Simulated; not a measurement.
Born–Oppenheimer molecular dynamics of a periodic cell of 22 atoms, MgH7Cl2O12 (host MgH8Cl2O12, host structure C2/m, one H atom removed). It goes on from the last frame of an earlier run, with new velocities.

The calculation used an electronic-structure code, DFT PBEsol, scalar-relativistic, plane waves, PAW. Settings: cutoff 420 eV, k mesh 2x2x2, fermi-dirac smearing 0.05 eV, no spin polarisation.

```yaml
ensemble: NVT, Nosé–Hoover chain
time_step: 0.5 fs
steps_asked: 130
set_temperature: 1920 K
thermostat: time constant 200 fs, chain length 5
seed: 901748
```

First frame:

```xyz
22
Lattice="5.7401 -4.0008 0.0000 5.7401 4.0008 0.0000 -2.2542 0.0000 5.4917" Properties=species:S:1:pos:R:3
Mg -0.075 0.169 0.004
H 5.968 -1.447 0.797
H 2.915 -1.215 4.716
H 3.574 1.430 4.622
H 6.247 1.378 0.807
H 10.634 -0.902 1.599
H 0.070 -0.896 3.967
H 9.249 0.608 2.041
Cl 2.716 -0.117 1.996
Cl 6.445 0.084 3.424
O 1.317 -0.346 1.599
O 7.838 0.386 3.683
O 3.275 0.996 1.244
O 5.688 1.252 3.862
O 6.070 -1.070 4.194
O 3.533 -1.232 1.595
O 2.711 0.018 3.350
O 6.323 -0.047 1.945
O 5.783 -1.773 -0.001
O 5.948 1.899 0.112
O 9.905 -0.102 1.492
O -0.611 -0.051 4.482
```

Question: What does the run give?

Answer: All steps were run.

```json
{
 "steps done": "130",
 "time covered": "65 fs",
 "mean temperature over the second half": "1899 K",
 "spread of the potential energy over the second half": "38.8 meV per atom",
 "mean potential energy of the second half above the start": "0.7 meV per atom"
}
```

The conserved energy stayed within 1.9 meV per atom of its start (net change -0.69 meV per atom), so the integration is sound. A run of 0.065 ps of so small a system gives no equilibrium averages. Limits of this set-up: coarse k mesh, odd electron count without spin.

Question: What happens to the structure?

Answer: Mean squared displacements from the first frame to the last, about the centre of mass: Mg 0.03 Å², H 2.21 Å², Cl 0.06 Å², O 0.39 Å². The details hang on the random start.

Question: How do temperature and energy run in time?

Answer: 
```
time (fs)  T (K)  potential energy less start (eV)  conserved less start (meV/atom)
      0.0   1920                             0.000                             0.00
      3.0   2493                            -1.572                            -0.72
      6.0   2626                            -1.941                            -1.09
      9.0   1773                             0.394                            -0.04
     12.0   1940                            -0.076                            -0.81
     15.0   1744                             0.463                            -0.37
     18.0   1880                             0.079                            -1.01
     21.0   1535                             1.034                            -0.15
     24.0   2030                            -0.322                            -0.58
     27.0   2292                            -1.043                            -1.04
     30.0   1939                            -0.080                            -0.74
     33.0   1884                             0.075                            -0.46
     36.0   2131                            -0.595                            -0.40
     39.0   2241                            -0.906                            -0.84
     42.0   1921                            -0.026                            -0.19
     45.0   2558                            -1.794                            -1.81
     48.0   1977                            -0.192                            -0.52
     51.0   1531                             1.020                            -0.35
     54.0   1718                             0.510                            -0.47
     57.0   1696                             0.577                             0.05
     60.0   1783                             0.315                            -1.05
     63.0   1405                             1.348                            -0.74
```

Time of the run: 16 min on 1 thread of Intel(R) Xeon(R) Platinum 8259CL CPU @ 2.50GHz (Skylake/Cascade Lake) (shared host), peak memory 0.69 GiB.
